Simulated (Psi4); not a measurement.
# MP3/def2-SVP (core potential) run of CI4 (tetraiodomethane)

What is the energy change on altering one bond length of CI4 (tetraiodomethane) at MP3/def2-SVP (core potential)? 

Program for the calculation: Psi4 1.11.

3 further runs of the same task are left out: 3 set aside as unsound or not needed. Runs told in other sessions of the task aren't counted.

## (1) The system as given

CI4 has 5 atoms, charge 0, and is taken as a singlet. As SMILES, `IC(I)(I)I`. The shape is that of a PBE0-D4/def2-TZVP optimisation.

Bond lengths: I1–C2 2.148 Å, C2–I3 2.148 Å, C2–I4 2.148 Å, C2–I5 2.148 Å. Angles: I1–C2–I3 109.5°, I1–C2–I4 109.5°, I1–C2–I5 109.5°, I3–C2–I4 109.5°, I3–C2–I5 109.5°, I4–C2–I5 109.5°.

## (2) A single-point energy at MP3/def2-SVP (core potential)

File ci4.xyz:

```xyz
5
CI4
I     -1.000650    -0.059800     1.900250
C      0.000000     0.000000     0.000000
I      1.661290    -1.362150     0.022250
I     -1.373160    -0.570520    -1.550730
I      0.712530     1.992460    -0.371770
```

File ci4.py:

```python
import psi4

psi4.set_memory('2200 MB')
psi4.set_num_threads(1)
psi4.core.set_output_file('ci4.out', False)

with open('ci4.xyz') as f:
    atoms = ''.join(f.readlines()[2:])
m = psi4.geometry('0 1\n' + atoms + 'symmetry c1\nno_reorient\nno_com')

options = {'basis': 'def2-SVP', 'reference': 'rhf', 'puream': True, 'e_convergence': 1e-09, 'd_convergence': 1e-08, 'scf_type': 'pk', 'num_frozen_docc': 17, 'mp_type': 'conv'}
psi4.set_options(options)

E, wfn = psi4.energy('mp3', return_wfn=True)
print(f'total energy {E:.8f} hartree = {E * 27.211386:.5f} eV')
```

Command:

```
$ python ci4.py
```

ci4.out:

```text
[...]
    !!!  WARNING: ECP capability is in beta. Please check occupations closely.  !!!
[...]
  Running in c1 symmetry.
[...]
  Nuclear repulsion =  713.402436316913622
[...]
  Multiplicity = 1
[...]
  Nalpha       = 53
  Nbeta        = 53
[...]
    Number of basis functions: 118
[...]
   @RHF iter   1: -1224.11654023342544   -1.30024e+01   5.10384e-03 DIIS/ADIIS
[...]
   @RHF iter  13: -1224.37256250952760   -9.77707e-12   3.75922e-09 DIIS
[...]
    Orbital Energies [Eh]
    ---------------------
    Doubly Occupied:
       1A    -11.417078     2A     -7.760888     3A     -7.760888
       4A     -7.760888     5A     -7.760884     6A     -5.619360
       7A     -5.619360     8A     -5.619360     9A     -5.619351
      10A     -5.603935    11A     -5.603935    12A     -5.603935
      13A     -5.603930    14A     -5.603930    15A     -5.603927
      16A     -5.603927    17A     -5.603927    18A     -2.315357
      19A     -2.314994    20A     -2.314994    21A     -2.314994
      22A     -2.308616    23A     -2.308616    24A     -2.308603
      25A     -2.308602    26A     -2.308602    27A     -2.308483
      28A     -2.308483    29A     -2.308483    30A     -2.292552
      31A     -2.292552    32A     -2.292552    33A     -2.292552
      34A     -2.292552    35A     -2.292535    36A     -2.292535
[...]
  @RHF Final Energy: -1224.37256250952760
   => Energetics <=
    Nuclear Repulsion Energy =            713.4024363169136222
    One-Electron Energy =               -3545.4590878443277688
    Two-Electron Energy =                1607.6840890178864356
    Total Energy =                      -1224.3725625095275973
[...]
 Multipole Moments:
 ------------------------------------------------------------------------------------
     Multipole            Electronic (a.u.)      Nuclear  (a.u.)        Total (a.u.)
 ------------------------------------------------------------------------------------
 L = 1.  Multiply by 2.5417464519 to convert [e a0] to [Debye]
 Dipole X            :         -0.0004728            0.0004724           -0.0000004
 Dipole Y            :          0.0004753           -0.0004724            0.0000028
 Dipole Z            :         -0.0000005           -0.0000000           -0.0000005
 Magnitude           :                                                    0.0000029
[...]
	SCS-MP2 Total Energy (a.u.)        : -1224.96352152720669
	SOS-MP2 Total Energy (a.u.)        : -1224.94283899713560
[...]
	SOS-PI-MP2 Total Energy (a.u.)     : -1224.98670641925924
[...]
	MP2 Total Energy (a.u.)            : -1225.00488658734821
[...]
	SCS-MP3 Total Energy (a.u.)        : -1224.96436416670531
[...]
	MP3 Total Energy (a.u.)            : -1225.00825714534290
[...]
```

Standard output:

```text
total energy -1225.00825715 hartree = -33334.17254 eV
```

Run time: 22 s. Hardware: 1 thread of Intel Xeon 6975P-C (Granite Rapids), shared host; peak memory 1.1 GiB.

## (3) The distorted shape at the same level

File ci4.xyz:

```xyz
5
CI4
I     -2.329676     1.029915     1.882450
C     -1.329026     1.089715    -0.017800
I      1.661290    -1.362150     0.022250
I     -2.702186     0.519195    -1.568530
I     -0.616496     3.082175    -0.389570
```

File run_ase.py:

```python
import numpy as np
from ase.calculators.psi4 import Psi4
from ase.io import read

atoms = read('ci4.xyz')
calc = Psi4(atoms=atoms, method='mp3', basis='def2-SVP', memory='2200MB', num_threads=1, charge=0, multiplicity=1, label='calc', reference='rhf')
calc.psi4.set_options({'puream': True, 'e_convergence': 1e-09, 'd_convergence': 1e-08, 'scf_type': 'pk', 'num_frozen_docc': 17, 'mp_type': 'conv'})
atoms.calc = calc

print(f'energy: {atoms.get_potential_energy():.6f} eV')
```

Command:

```
$ python run_ase.py
```

calc.dat:

```text
[...]
    !!!  WARNING: ECP capability is in beta. Please check occupations closely.  !!!
[...]
  Running in c1 symmetry.
[...]
  Nuclear repulsion =  612.179080083843246
[...]
  Multiplicity = 1
[...]
  Nalpha       = 53
  Nbeta        = 53
[...]
    Number of basis functions: 118
[...]
   @RHF iter   1: -1223.90743186902341   -1.36483e+01   5.47961e-03 ADIIS/DIIS
[...]
   @RHF iter  18: -1224.24701656247998   -4.77485e-12   4.70823e-09 DIIS
[...]
    Orbital Energies [Eh]
    ---------------------
    Doubly Occupied:
       1A    -11.467961     2A     -7.796712     3A     -7.796712
       4A     -7.796708     5A     -7.691298     6A     -5.655110
       7A     -5.655109     8A     -5.655102     9A     -5.640353
      10A     -5.640353    11A     -5.640347    12A     -5.638983
      13A     -5.638976    14A     -5.638976    15A     -5.547009
      16A     -5.535395    17A     -5.535395    18A     -2.350962
      19A     -2.350766    20A     -2.350766    21A     -2.345056
      22A     -2.344971    23A     -2.344971    24A     -2.343592
      25A     -2.343592    26A     -2.343497    27A     -2.328256
      28A     -2.328256    29A     -2.328245    30A     -2.328208
      31A     -2.328208    32A     -2.328208    33A     -2.240950
      34A     -2.236945    35A     -2.236945    36A     -2.224840
[...]
  @RHF Final Energy: -1224.24701656247998
   => Energetics <=
    Nuclear Repulsion Energy =            612.1790800838432460
    One-Electron Energy =               -3342.1787665174142603
    Two-Electron Energy =                1505.7526698710908022
    Total Energy =                      -1224.2470165624799847
[...]
 Multipole Moments:
 ------------------------------------------------------------------------------------
     Multipole            Electronic (a.u.)      Nuclear  (a.u.)        Total (a.u.)
 ------------------------------------------------------------------------------------
 L = 1.  Multiply by 2.5417464519 to convert [e a0] to [Debye]
 Dipole X            :         -0.0635453           -2.2302542           -2.2937995
 Dipole Y            :          0.0521070            1.8286666            1.8807736
 Dipole Z            :         -0.0008563           -0.0298702           -0.0307265
 Magnitude           :                                                    2.9664406
[...]
	SCS-MP2 Total Energy (a.u.)        : -1224.87733466715167
	SOS-MP2 Total Energy (a.u.)        : -1224.85858720534816
[...]
	SOS-PI-MP2 Total Energy (a.u.)     : -1224.90563110095331
[...]
	MP2 Total Energy (a.u.)            : -1224.91482959075915
[...]
	SCS-MP3 Total Energy (a.u.)        : -1224.87651631084282
[...]
	MP3 Total Energy (a.u.)            : -1224.91155616552351
[...]
```

The script printed:

```text
energy: -33331.541201 eV
```

It took 22 s on 1 thread of Intel Xeon 6975P-C (Granite Rapids), shared host; peak memory 1.1 GiB.

## (4) What came out

Level: MP3/def2-SVP (core potential), 17 core orbitals frozen.

```
                                                         quantity           value
                                        first shape: total energy  -1225.00826 Eh
                 first shape: HOMO energy (Hartree–Fock orbitals)        -9.76 eV
                 first shape: LUMO energy (Hartree–Fock orbitals)         0.06 eV
               first shape: HOMO–LUMO gap (Hartree–Fock orbitals)         9.81 eV
        first shape: correlation energy (17 core orbitals frozen)      -635.7 mEh
                                    distorted shape: total energy  -1224.91156 Eh
             distorted shape: HOMO energy (Hartree–Fock orbitals)        -7.90 eV
             distorted shape: LUMO energy (Hartree–Fock orbitals)        -3.31 eV
           distorted shape: HOMO–LUMO gap (Hartree–Fock orbitals)         4.59 eV
    distorted shape: correlation energy (17 core orbitals frozen)      -664.5 mEh
energy change with the C2–I3 bond stretched from 2.148 to 3.867 Å        2.631 eV
```

In words: One bond (distorted shape) is far stretched, which a spin-restricted single reference describes badly; perturbation theory on it can break down and give far too much correlation. With the C2–I3 bond stretched from 2.148 to 3.867 Å the energy rises by 2.63 eV (254 kJ/mol). The first shape isn't relaxed at this level, so the change isn't measured from a minimum. A restricted reference can't describe the breaking bond well at this length.
